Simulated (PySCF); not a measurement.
**C2H9NSi: core binding energies at several levels of theory**

Aim: compute the core binding energies of C2H9NSi (`CN[SiH2]C`) at several levels, and see how far they spread and what each costs.

Computed with PySCF 2.14.0, with density-fitted response routines of our own, on a single molecule in the gas phase. Atoms are numbered from 0 throughout.

## (1) Starting geometry

13 atoms, charge 0, multiplicity 1; geometry from: GFN2-xTB. The atoms were then displaced at random by about 0.01 Å, so the start is not that level's minimum.

Bonds of the start (Å): C0–N1 1.44, N1–Si2 1.74, Si2–C3 1.87, C0–H4 1.11, C0–H5 1.07, C0–H6 1.10, N1–H7 1.01, Si2–H8 1.46, Si2–H9 1.46, C3–H10 1.09, C3–H11 1.11, C3–H12 1.08.

## (2) Geometry optimisation at PBE0-D3(BJ)/def2-SVP

The job: settings as JSON, then the geometry in Å.

```
{"job": {"xc": "PBE0", "basis": "def2-SVP", "d3": "d3bj", "grid": 1, "shake": 0.01, "kind": "geom"}, "charge": 0, "multiplicity": 1}
C      1.745940     0.400040     0.260070
N      0.880100    -0.753780     0.293520
Si    -0.688000    -0.864830    -0.449090
C     -1.639010     0.663040     0.071410
H      1.099410     1.302440     0.360550
H      2.440310     0.403640     1.075310
H      2.292050     0.516530    -0.683840
H      1.456820    -1.586270     0.294660
H     -1.216870    -2.100410     0.127250
H     -0.672670    -0.929250    -1.906280
H     -1.584360     0.856580     1.146820
H     -2.720480     0.512270    -0.130950
H     -1.387410     1.563120    -0.469750
```

Command:

```bash
$ OMP_NUM_THREADS=1 python probes_run.py task.json out
```

One launch serves the whole session: the jobs run in the order shown.

The log of the run:

```text
step   0  E = -425.41424912  max force = 0.033212
step   1  E = -425.41889990  max force = 0.006869
step   2  E = -425.41943461  max force = 0.001840
step   3  E = -425.41951687  max force = 0.000839
step   4  E = -425.41957545  max force = 0.001096
step   5  E = -425.41963434  max force = 0.001340
step   6  E = -425.41969369  max force = 0.001028
step   7  E = -425.41973463  max force = 0.000716
step   8  E = -425.41975345  max force = 0.000482
step   9  E = -425.41976079  max force = 0.000318
optimisation converged
```

Run time: 59 s. Hardware: 1 thread of Arm Neoverse N1, shared host; peak memory 0.43 GiB.

Relaxation path:

```
step  energy from step 0 (eV)  largest force component (eV/Å)
   0                   0.0000                          1.7078
   1                  -0.1266                          0.3532
   2                  -0.1411                          0.0946
   3                  -0.1433                          0.0431
   4                  -0.1449                          0.0564
   5                  -0.1465                          0.0689
   6                  -0.1482                          0.0529
   7                  -0.1493                          0.0368
   8                  -0.1498                          0.0248
   9                  -0.1500                          0.0164
```

Distances of close pairs at the start and the end, largest changes first:

```
  bond  before (Å)  after (Å)  change (Å)
Si2–H9       1.459      1.507      +0.048
Si2–H8       1.462      1.496      +0.034
 C0–H5       1.071      1.103      +0.033
C3–H12       1.080      1.102      +0.022
 C0–H4       1.115      1.102      -0.013
 C0–H6       1.097      1.109      +0.012
C3–H11       1.111      1.101      -0.009
C3–H10       1.094      1.101      +0.007
```

The end geometry stands in the next job.

| at the end point | value |
| --- | --- |
| point group (found at 0.08 Å tolerance) | C1 |
| rotational constants (GHz, main isotopes) | 9.830, 3.534, 2.907 |
| dipole moment (D) | 0.89 |

## (3) Core holes by ΔSCF: SCAN, X2C

The job: settings as JSON, then the geometry in Å.

```
{"job": {"kind": "xps"}, "charge": 0, "multiplicity": 1}
C      1.786830     0.693172     0.339349
N      0.961675    -0.472125     0.541465
Si    -0.571698    -0.728629    -0.230065
C     -1.804685     0.591388     0.272757
H      1.154949     1.588391     0.222977
H      2.436270     0.883305     1.210904
H      2.438692     0.641876    -0.555805
H      1.487426    -1.305472     0.780035
H     -1.021519    -2.085971     0.209381
H     -0.504500    -0.736687    -1.735156
H     -1.907338     0.633444     1.367730
H     -2.793106     0.380707    -0.165119
H     -1.493648     1.587262    -0.080715
```

Level: delta-SCF UKS SCAN, pcX-2 on the ionised atom, pcseg-1 elsewhere, spin-free X2C.

The log of the run:

```text
ground state, core basis on atom 0 (C), 136 functions
  cycle   1  E = -426.32487457  |g| = 5.64e-01
  cycle   2  E = -426.22858086  |g| = 8.22e-01
  cycle   3  E = -426.40132935  |g| = 1.00e-01
  cycle   4  E = -426.40349231  |g| = 4.02e-02
  cycle   5  E = -426.40389552  |g| = 7.92e-03
  cycle   6  E = -426.40391298  |g| = 1.01e-03
  cycle   7  E = -426.40391419  |g| = 5.08e-04
  cycle   8  E = -426.40391273  |g| = 1.61e-04
  E(ground) = -426.44251780 Eh
hole in C 1s of atom 0
  cycle   1  E = -415.13694764  |g| = 1.50e+00
  cycle   2  E = -414.39919613  |g| = 1.86e+00
  cycle   3  E = -415.64649897  |g| = 3.19e-01
  cycle   4  E = -415.68629761  |g| = 8.03e-02
  cycle   5  E = -415.68842211  |g| = 4.61e-02
  cycle   6  E = -415.68928861  |g| = 1.30e-02
  cycle   7  E = -415.68937851  |g| = 4.64e-03
  cycle   8  E = -415.68939748  |g| = 1.95e-03
  cycle   9  E = -415.68940093  |g| = 1.35e-03
  cycle  10  E = -415.68940219  |g| = 3.66e-04
  E(ion) = -415.72663746 Eh   <S^2> = 0.7709   hole on atom = 1.000   binding energy = 291.594 eV
ground state, core basis on atom 1 (N), 136 functions
  cycle   1  E = -426.41866768  |g| = 7.48e-02
  cycle   2  E = -426.41859643  |g| = 2.96e-02
  cycle   3  E = -426.41855344  |g| = 3.31e-02
  cycle   4  E = -426.41877039  |g| = 4.44e-03
  cycle   5  E = -426.41877657  |g| = 5.77e-04
  cycle   6  E = -426.41877611  |g| = 7.94e-05
  E(ground) = -426.45597620 Eh
hole in N 1s of atom 1
  cycle   1  E = -410.85499814  |g| = 1.87e+00
  cycle   2  E = -410.19851685  |g| = 2.09e+00
  cycle   3  E = -411.51349408  |g| = 3.79e-01
  cycle   4  E = -411.55880505  |g| = 8.87e-02
  cycle   5  E = -411.56187469  |g| = 3.98e-02
  cycle   6  E = -411.56271225  |g| = 8.37e-03
  cycle   7  E = -411.56275111  |g| = 2.32e-03
  cycle   8  E = -411.56275423  |g| = 9.20e-04
  cycle   9  E = -411.56275553  |g| = 4.13e-04
  E(ion) = -411.59852672 Eh   <S^2> = 0.7648   hole on atom = 1.000   binding energy = 404.292 eV
ground state, core basis on atom 2 (Si), 147 functions
  cycle   1  E = -426.50320126  |g| = 2.88e-01
  cycle   2  E = -426.50327625  |g| = 4.22e-02
  cycle   3  E = -426.50328189  |g| = 3.17e-02
  cycle   4  E = -426.50342916  |g| = 7.53e-03
  cycle   5  E = -426.50344140  |g| = 1.46e-03
  cycle   6  E = -426.50344398  |g| = 1.76e-04
  E(ground) = -426.50081377 Eh
hole in Si 1s of atom 2
  cycle   1  E = -357.58790309  |g| = 4.35e+00
  cycle   2  E = -357.74042300  |g| = 2.12e+00
  cycle   3  E = -358.33201897  |g| = 7.40e-01
  cycle   4  E = -358.59138975  |g| = 3.20e-01
  cycle   5  E = -358.63241606  |g| = 1.38e-01
  cycle   6  E = -358.64154121  |g| = 2.90e-02
  cycle   7  E = -358.64183132  |g| = 1.33e-02
  cycle   8  E = -358.64192421  |g| = 3.75e-03
  cycle   9  E = -358.64193108  |g| = 7.43e-04
  cycle  10  E = -358.64193153  |g| = 1.91e-04
  E(ion) = -358.64750593 Eh   <S^2> = 0.7521   hole on atom = 1.000   binding energy = 1846.383 eV
hole in Si 2p of atom 2
  cycle   1  E = -422.24827030  |g| = 1.24e+00
  cycle   2  E = -422.13969074  |g| = 1.09e+00
  cycle   3  E = -422.52769434  |g| = 2.73e-01
  cycle   4  E = -422.56191700  |g| = 1.22e-01
  cycle   5  E = -422.56786743  |g| = 4.79e-02
  cycle   6  E = -422.56901271  |g| = 9.68e-03
  cycle   7  E = -422.56905134  |g| = 4.36e-03
  cycle   8  E = -422.56906173  |g| = 7.33e-04
  cycle   9  E = -422.56906241  |g| = 1.86e-04
  E(ion) = -422.57825624 Eh   <S^2> = 0.7519   hole on atom = 1.002   binding energy = 106.738 eV
  2p3/2 = 106.509 eV   2p1/2 = 107.132 eV
ground state, core basis on atom 3 (C), 136 functions
  cycle   1  E = -426.40377230  |g| = 6.12e-02
  cycle   2  E = -426.40376790  |g| = 2.67e-02
  cycle   3  E = -426.40387344  |g| = 1.90e-02
  cycle   4  E = -426.40396281  |g| = 3.57e-03
  cycle   5  E = -426.40396579  |g| = 4.75e-04
  E(ground) = -426.44296281 Eh
hole in C 1s of atom 3
  cycle   1  E = -415.18043934  |g| = 1.50e+00
  cycle   2  E = -414.61114856  |g| = 1.73e+00
  cycle   3  E = -415.69898147  |g| = 3.32e-01
  cycle   4  E = -415.72588797  |g| = 2.02e-01
  cycle   5  E = -415.74417129  |g| = 4.95e-02
  cycle   6  E = -415.74520919  |g| = 6.21e-03
  cycle   7  E = -415.74523020  |g| = 3.30e-03
  cycle   8  E = -415.74523692  |g| = 1.06e-03
  cycle   9  E = -415.74523857  |g| = 6.43e-04
  cycle  10  E = -415.74523983  |g| = 2.01e-04
  E(ion) = -415.78328218 Eh   <S^2> = 0.7670   hole on atom = 1.000   binding energy = 290.065 eV
```

Wall time 46 s (1 thread of Arm Neoverse N1, shared host); peak memory 0.52 GiB.

The holes in one table. −ε is the ground-state orbital energy:

| hole | stands for | environment | ΔSCF (eV; 2p as the shell's mean) | −ε (eV) | ⟨S²⟩ |
| --- | --- | --- | --- | --- | --- |
| C1s on C0 | C0 | methyl carbon bonded to N | 291.59 | 274.2 | 0.771 |
| N1s on N1 | N1 | nitrogen bonded to C, Si, H | 404.29 | 385.4 | 0.765 |
| Si1s on Si2 | Si2 | silicon bonded to C, N, 2 H | 1846.38 | 1793.1 | 0.752 |
| Si2p on Si2 | Si2 | silicon bonded to C, N, 2 H | 106.72 | 95.9 | 0.752 |
| C1s on C3 | C3 | methyl carbon bonded to Si | 290.06 | 273.1 | 0.767 |

With the spin-orbit splitting: Si2 2p3/2 106.51, 2p1/2 107.13 eV. The table gives each 2p level as the mean over the whole 2p shell (two parts 2p3/2, one part 2p1/2), which differs a little from the single hole in the log.

## (4) Core holes by ΔSCF: B3LYP, X2C

The job, as its differences from that of step 3:

```diff
@@ -1,2 +1,2 @@
-{"job": {"kind": "xps"}, "charge": 0, "multiplicity": 1}
+{"job": {"kind": "xps", "xc": "B3LYP"}, "charge": 0, "multiplicity": 1}
 C      1.786830     0.693172     0.339349
```

Method: delta-SCF UKS B3LYP, pcX-2 on the ionised atom, pcseg-1 elsewhere, spin-free X2C.

The log of the run:

```text
ground state, core basis on atom 0 (C), 136 functions
  cycle   1  E = -426.45680813  |g| = 4.70e-01
  cycle   2  E = -426.41014725  |g| = 6.43e-01
  cycle   3  E = -426.50976354  |g| = 6.91e-02
  cycle   4  E = -426.51063654  |g| = 3.13e-02
  cycle   5  E = -426.51086999  |g| = 4.01e-03
  cycle   6  E = -426.51087329  |g| = 4.52e-04
  E(ground) = -426.51073541 Eh
hole in C 1s of atom 0
  cycle   1  E = -415.24616958  |g| = 1.51e+00
  cycle   2  E = -414.73940154  |g| = 1.73e+00
  cycle   3  E = -415.76437318  |g| = 2.60e-01
  cycle   4  E = -415.79081642  |g| = 4.87e-02
  cycle   5  E = -415.79165869  |g| = 2.49e-02
  cycle   6  E = -415.79193611  |g| = 5.15e-03
  cycle   7  E = -415.79194933  |g| = 1.59e-03
  cycle   8  E = -415.79195226  |g| = 8.94e-04
  cycle   9  E = -415.79195293  |g| = 3.46e-04
  E(ion) = -415.79190798 Eh   <S^2> = 0.7603   hole on atom = 1.000   binding energy = 291.674 eV
ground state, core basis on atom 1 (N), 136 functions
  cycle   1  E = -426.52416821  |g| = 5.28e-02
  cycle   2  E = -426.52411911  |g| = 2.29e-02
  cycle   3  E = -426.52410212  |g| = 2.46e-02
  cycle   4  E = -426.52422272  |g| = 1.16e-03
  cycle   5  E = -426.52422353  |g| = 2.07e-04
  E(ground) = -426.52411538 Eh
hole in N 1s of atom 1
  cycle   1  E = -410.97072304  |g| = 1.88e+00
  cycle   2  E = -410.43878708  |g| = 2.03e+00
  cycle   3  E = -411.63885560  |g| = 3.01e-01
  cycle   4  E = -411.66804508  |g| = 6.56e-02
  cycle   5  E = -411.66964672  |g| = 2.59e-02
  cycle   6  E = -411.66999111  |g| = 3.61e-03
  cycle   7  E = -411.66999787  |g| = 1.30e-03
  cycle   8  E = -411.66999890  |g| = 5.78e-04
  cycle   9  E = -411.66999904  |g| = 1.87e-04
  E(ion) = -411.66994072 Eh   <S^2> = 0.7586   hole on atom = 1.000   binding energy = 404.203 eV
ground state, core basis on atom 2 (Si), 147 functions
  cycle   1  E = -426.58269295  |g| = 1.67e-01
  cycle   2  E = -426.58279618  |g| = 4.27e-02
  cycle   3  E = -426.58285862  |g| = 2.75e-02
  cycle   4  E = -426.58297578  |g| = 9.39e-03
  cycle   5  E = -426.58299322  |g| = 9.08e-04
  cycle   6  E = -426.58299520  |g| = 1.17e-04
  E(ground) = -426.58285146 Eh
hole in Si 1s of atom 2
  cycle   1  E = -357.70444921  |g| = 4.39e+00
  cycle   2  E = -358.03906011  |g| = 2.01e+00
  cycle   3  E = -358.58788525  |g| = 6.12e-01
  cycle   4  E = -358.74172303  |g| = 2.71e-01
  cycle   5  E = -358.77236709  |g| = 1.00e-01
  cycle   6  E = -358.77713227  |g| = 1.24e-02
  cycle   7  E = -358.77718666  |g| = 6.09e-03
  cycle   8  E = -358.77720628  |g| = 6.63e-04
  cycle   9  E = -358.77720671  |g| = 2.03e-04
  E(ion) = -358.77709884 Eh   <S^2> = 0.7517   hole on atom = 1.000   binding energy = 1845.089 eV
hole in Si 2p of atom 2
  cycle   1  E = -422.33435303  |g| = 1.23e+00
  cycle   2  E = -422.33586707  |g| = 9.95e-01
  cycle   3  E = -422.63887996  |g| = 1.97e-01
  cycle   4  E = -422.65530189  |g| = 9.57e-02
  cycle   5  E = -422.65890241  |g| = 3.29e-02
  cycle   6  E = -422.65942503  |g| = 5.32e-03
  cycle   7  E = -422.65943901  |g| = 1.13e-03
  cycle   8  E = -422.65943954  |g| = 3.53e-04
  E(ion) = -422.65932623 Eh   <S^2> = 0.7521   hole on atom = 1.002   binding energy = 106.765 eV
  2p3/2 = 106.538 eV   2p1/2 = 107.157 eV
ground state, core basis on atom 3 (C), 136 functions
  cycle   1  E = -426.51069880  |g| = 4.45e-02
  cycle   2  E = -426.51069449  |g| = 2.05e-02
  cycle   3  E = -426.51075044  |g| = 1.54e-02
  cycle   4  E = -426.51080338  |g| = 3.08e-03
  cycle   5  E = -426.51080699  |g| = 4.64e-04
  E(ground) = -426.51073902 Eh
hole in C 1s of atom 3
  cycle   1  E = -415.29018586  |g| = 1.51e+00
  cycle   2  E = -414.86359733  |g| = 1.66e+00
  cycle   3  E = -415.82132450  |g| = 2.55e-01
  cycle   4  E = -415.84227473  |g| = 1.14e-01
  cycle   5  E = -415.84775811  |g| = 2.82e-02
  cycle   6  E = -415.84811438  |g| = 2.80e-03
  cycle   7  E = -415.84812114  |g| = 1.23e-03
  cycle   8  E = -415.84812230  |g| = 6.39e-04
  cycle   9  E = -415.84812219  |g| = 2.36e-04
  E(ion) = -415.84797528 Eh   <S^2> = 0.7597   hole on atom = 1.000   binding energy = 290.149 eV
```

Wall time 51 s (1 thread of Arm Neoverse N1, shared host); peak memory 0.54 GiB.

Binding energies by hole, beside the orbital energy of the ground state; the difference holds orbital relaxation and, for a density functional, its self-interaction error:

| hole | stands for | environment | ΔSCF (eV; 2p as the shell's mean) | −ε (eV) | ⟨S²⟩ |
| --- | --- | --- | --- | --- | --- |
| C1s on C0 | C0 | methyl carbon bonded to N | 291.67 | 277.6 | 0.760 |
| N1s on N1 | N1 | nitrogen bonded to C, Si, H | 404.20 | 389.1 | 0.759 |
| Si1s on Si2 | Si2 | silicon bonded to C, N, 2 H | 1845.09 | 1802.6 | 0.752 |
| Si2p on Si2 | Si2 | silicon bonded to C, N, 2 H | 106.74 | 98.5 | 0.752 |
| C1s on C3 | C3 | methyl carbon bonded to Si | 290.15 | 276.4 | 0.760 |

With the spin-orbit splitting: Si2 2p3/2 106.54, 2p1/2 107.16 eV. The table gives each 2p level as the mean over the whole 2p shell (two parts 2p3/2, one part 2p1/2), which differs a little from the single hole in the log.

## (5) Core-electron binding energies: PBE0, X2C

The job, as its differences from that of step 4:

```diff
@@ -1,2 +1,2 @@
-{"job": {"kind": "xps", "xc": "B3LYP"}, "charge": 0, "multiplicity": 1}
+{"job": {"kind": "xps", "xc": "PBE0"}, "charge": 0, "multiplicity": 1}
 C      1.786830     0.693172     0.339349
```

With the program's defaults for keys left out, this is: delta-SCF UKS PBE0, pcX-2 on the ionised atom, pcseg-1 elsewhere, spin-free X2C.

The log of the run:

```text
ground state, core basis on atom 0 (C), 136 functions
  cycle   1  E = -426.14945415  |g| = 4.00e-01
  cycle   2  E = -426.12912756  |g| = 4.97e-01
  cycle   3  E = -426.18816030  |g| = 5.27e-02
  cycle   4  E = -426.18864318  |g| = 2.50e-02
  cycle   5  E = -426.18879174  |g| = 3.05e-03
  cycle   6  E = -426.18879535  |g| = 3.13e-04
  E(ground) = -426.18873541 Eh
hole in C 1s of atom 0
  cycle   1  E = -414.94691045  |g| = 1.51e+00
  cycle   2  E = -414.59039081  |g| = 1.60e+00
  cycle   3  E = -415.46632686  |g| = 2.49e-01
  cycle   4  E = -415.49050470  |g| = 4.76e-02
  cycle   5  E = -415.49130084  |g| = 2.42e-02
  cycle   6  E = -415.49156415  |g| = 4.41e-03
  cycle   7  E = -415.49157786  |g| = 1.62e-03
  cycle   8  E = -415.49158046  |g| = 8.33e-04
  cycle   9  E = -415.49158174  |g| = 3.23e-04
  E(ion) = -415.49159651 Eh   <S^2> = 0.7635   hole on atom = 1.000   binding energy = 291.084 eV
ground state, core basis on atom 1 (N), 136 functions
  cycle   1  E = -426.20269283  |g| = 7.28e-02
  cycle   2  E = -426.20266386  |g| = 2.12e-02
  cycle   3  E = -426.20262962  |g| = 2.50e-02
  cycle   4  E = -426.20275520  |g| = 1.66e-03
  cycle   5  E = -426.20275603  |g| = 2.18e-04
  E(ground) = -426.20271257 Eh
hole in N 1s of atom 1
  cycle   1  E = -410.66343125  |g| = 1.87e+00
  cycle   2  E = -410.26304194  |g| = 1.92e+00
  cycle   3  E = -411.33632085  |g| = 2.85e-01
  cycle   4  E = -411.36309323  |g| = 5.75e-02
  cycle   5  E = -411.36435233  |g| = 2.10e-02
  cycle   6  E = -411.36457903  |g| = 3.31e-03
  cycle   7  E = -411.36458533  |g| = 1.28e-03
  cycle   8  E = -411.36458692  |g| = 5.69e-04
  cycle   9  E = -411.36458674  |g| = 1.83e-04
  E(ion) = -411.36456925 Eh   <S^2> = 0.7606   hole on atom = 1.000   binding energy = 403.766 eV
ground state, core basis on atom 2 (Si), 147 functions
  cycle   1  E = -426.26007764  |g| = 2.10e-01
  cycle   2  E = -426.26011000  |g| = 3.81e-02
  cycle   3  E = -426.26004969  |g| = 3.70e-02
  cycle   4  E = -426.26031527  |g| = 7.45e-03
  cycle   5  E = -426.26032538  |g| = 5.67e-04
  cycle   6  E = -426.26032580  |g| = 8.93e-05
  E(ground) = -426.26023885 Eh
hole in Si 1s of atom 2
  cycle   1  E = -357.41402451  |g| = 4.38e+00
  cycle   2  E = -357.86260512  |g| = 1.88e+00
  cycle   3  E = -358.34325388  |g| = 5.35e-01
  cycle   4  E = -358.46217426  |g| = 2.24e-01
  cycle   5  E = -358.48371553  |g| = 7.78e-02
  cycle   6  E = -358.48656477  |g| = 9.36e-03
  cycle   7  E = -358.48659661  |g| = 4.26e-03
  cycle   8  E = -358.48660658  |g| = 5.21e-04
  cycle   9  E = -358.48660667  |g| = 1.80e-04
  E(ion) = -358.48654858 Eh   <S^2> = 0.7518   hole on atom = 1.000   binding energy = 1844.216 eV
hole in Si 2p of atom 2
  cycle   1  E = -422.02580578  |g| = 1.23e+00
  cycle   2  E = -422.07671734  |g| = 9.17e-01
  cycle   3  E = -422.33368343  |g| = 1.75e-01
  cycle   4  E = -422.34715922  |g| = 7.92e-02
  cycle   5  E = -422.34962237  |g| = 2.81e-02
  cycle   6  E = -422.35000222  |g| = 4.14e-03
  cycle   7  E = -422.35001154  |g| = 1.07e-03
  cycle   8  E = -422.35001168  |g| = 3.54e-04
  E(ion) = -422.34994710 Eh   <S^2> = 0.7526   hole on atom = 1.002   binding energy = 106.404 eV
  2p3/2 = 106.179 eV   2p1/2 = 106.796 eV
ground state, core basis on atom 3 (C), 136 functions
  cycle   1  E = -426.18877520  |g| = 5.85e-02
  cycle   2  E = -426.18878083  |g| = 1.52e-02
  cycle   3  E = -426.18877939  |g| = 1.59e-02
  cycle   4  E = -426.18883786  |g| = 2.05e-03
  cycle   5  E = -426.18883861  |g| = 2.80e-04
  E(ground) = -426.18881578 Eh
hole in C 1s of atom 3
  cycle   1  E = -414.98824966  |g| = 1.51e+00
  cycle   2  E = -414.69287406  |g| = 1.54e+00
  cycle   3  E = -415.52244043  |g| = 2.38e-01
  cycle   4  E = -415.54246859  |g| = 8.91e-02
  cycle   5  E = -415.54576577  |g| = 2.43e-02
  cycle   6  E = -415.54603593  |g| = 2.73e-03
  cycle   7  E = -415.54604359  |g| = 1.22e-03
  cycle   8  E = -415.54604542  |g| = 5.70e-04
  cycle   9  E = -415.54604612  |g| = 2.15e-04
  E(ion) = -415.54595335 Eh   <S^2> = 0.7627   hole on atom = 1.000   binding energy = 289.607 eV
```

It took 49 s on 1 thread of Arm Neoverse N1, shared host; peak memory 0.54 GiB.

Binding energies by hole, beside the orbital energy of the ground state; the difference holds orbital relaxation and, for a density functional, its self-interaction error:

```csv
hole,stands for,environment,ΔSCF (eV; 2p as the shell's mean),−ε (eV),⟨S²⟩
C1s on C0,C0,methyl carbon bonded to N,291.08,278.9,0.764
N1s on N1,N1,"nitrogen bonded to C, Si, H",403.77,391.0,0.761
Si1s on Si2,Si2,"silicon bonded to C, N, 2 H",1844.22,1806.4,0.752
Si2p on Si2,Si2,"silicon bonded to C, N, 2 H",106.38,99.2,0.753
C1s on C3,C3,methyl carbon bonded to Si,289.61,277.8,0.763
```

With the spin-orbit splitting: Si2 2p3/2 106.18, 2p1/2 106.80 eV. The table gives each 2p level as the mean over the whole 2p shell (two parts 2p3/2, one part 2p1/2), which differs a little from the single hole in the log.

(Continued in part 2 of 3.)
